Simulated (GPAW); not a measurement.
Input of a GPAW 26.7.0 run:

The input run.py:

```python
from ase import Atoms
from ase.dft.bandgap import bandgap
from ase.io import write
from gpaw import GPAW, PW
from gpaw.response.df import DielectricFunction

atoms = Atoms(['Ru', 'Ir'],
              cell=[[2.7204156804, 0.0, 0.0],
                    [0.0, 2.7204156804, 0.0],
                    [0.0, 0.0, 3.8470308084]],
              scaled_positions=[[0.0, 0.0, 0.0],
                                [0.5, 0.5, 0.5]],
              pbc=True)

calc = GPAW(mode=PW(450),
            xc='PBE',
            kpts={'size': (8, 8, 6), 'gamma': True},
            occupations={'name': 'fermi-dirac', 'width': 0.05},
            nbands=29,
            convergence={'density': 1e-06},
            maxiter=150,
            txt='gpaw.txt')
atoms.calc = calc
energy = atoms.get_potential_energy()
calc.write('gs.gpw')
write('result.traj', atoms)
print(f'Energy: {energy:.6f} eV')
print('Fermi level:', round(calc.get_fermi_level(), 4), 'eV')
print(f'Gap: {bandgap(calc)[0]:.4f} eV, direct: {bandgap(calc, direct=True)[0]:.4f} eV')

dense = calc.fixed_density(kpts={'size': (17, 17, 12), 'gamma': True},
                           nbands=42, convergence={'bands': 36, 'eigenstates': 1e-7},
                           update_fermi_level=True, txt='dense.txt')
dense.write('dense.gpw', mode='all')

df = DielectricFunction('dense.gpw', frequencies={'type': 'nonlinear', 'domega0': 0.05, 'omega2': 10},
                        eta=0.1, ecut=50, nbands=36, rate='eta', txt='df.txt')
for direction in ['x', 'z']:
    df.get_dielectric_function(xc='RPA', direction=direction, filename=f'df_{direction}.csv')
```

Potentials or basis: GPAW PAW data sets (gpaw-data 1.2.1), pw.

Launch:

```console
$ OMP_NUM_THREADS=1 python run.py
```

Q: What does it give for the band gap on the k mesh?

A: None (metal or under the smearing width).

Dielectric function (mean over the directions given):
| energy (eV) | real part | imaginary part |
| --- | --- | --- |
| 0.67 | -116.06 | 76.29 |
| 1.04 | -39.60 | 55.27 |
| 1.54 | -16.65 | 44.41 |
| 2.00 | -16.04 | 31.95 |
| 2.54 | -13.72 | 24.77 |
| 2.91 | -11.64 | 20.86 |
| 3.43 | -10.78 | 15.58 |
| 3.89 | -12.36 | 13.92 |
| 4.44 | -10.33 | 8.38 |
| 4.79 | -8.37 | 5.20 |
| 5.31 | -5.46 | 4.33 |
| 5.76 | -4.33 | 4.08 |
| 6.31 | -3.31 | 3.38 |
| 6.79 | -2.56 | 3.00 |
| 7.12 | -1.99 | 2.91 |
| 7.63 | -1.35 | 3.34 |
| 8.16 | -1.31 | 2.78 |
| 8.71 | -0.54 | 2.48 |
| 9.08 | -0.26 | 2.65 |
| 9.56 | -0.38 | 2.67 |
| 10.06 | 0.06 | 2.92 |
| 10.57 | -0.46 | 3.41 |
| 10.88 | -0.68 | 3.02 |
| 11.41 | -0.84 | 2.45 |
| 11.96 | -0.62 | 2.09 |
| 12.42 | -0.54 | 1.98 |
| 12.88 | -0.33 | 2.03 |
| 13.36 | -0.20 | 1.68 |
| 13.85 | 0.00 | 1.68 |
| 14.35 | 0.12 | 1.73 |
| 14.86 | 0.08 | 1.69 |
| 15.26 | 0.23 | 1.61 |
| 15.80 | 0.39 | 1.70 |
| 16.36 | 0.42 | 1.53 |
| 16.93 | 0.60 | 1.55 |
| 17.36 | 0.89 | 1.80 |
| 17.96 | 0.67 | 2.60 |
| 18.58 | 0.05 | 2.48 |
| 19.22 | -0.18 | 2.27 |
| 19.87 | -0.89 | 2.29 |

Caveat: the intraband term hangs on this k mesh; the long-wavelength limit can be off by several per cent where d states take part; independent-particle spectra lack excitons. The run has no spin-orbit coupling, so splittings on Ir are missing.

The GPAW run behind this (2 atoms in its input) took 3.4 min (wall time) on one thread of Arm Neoverse V2. The host was shared with other jobs.
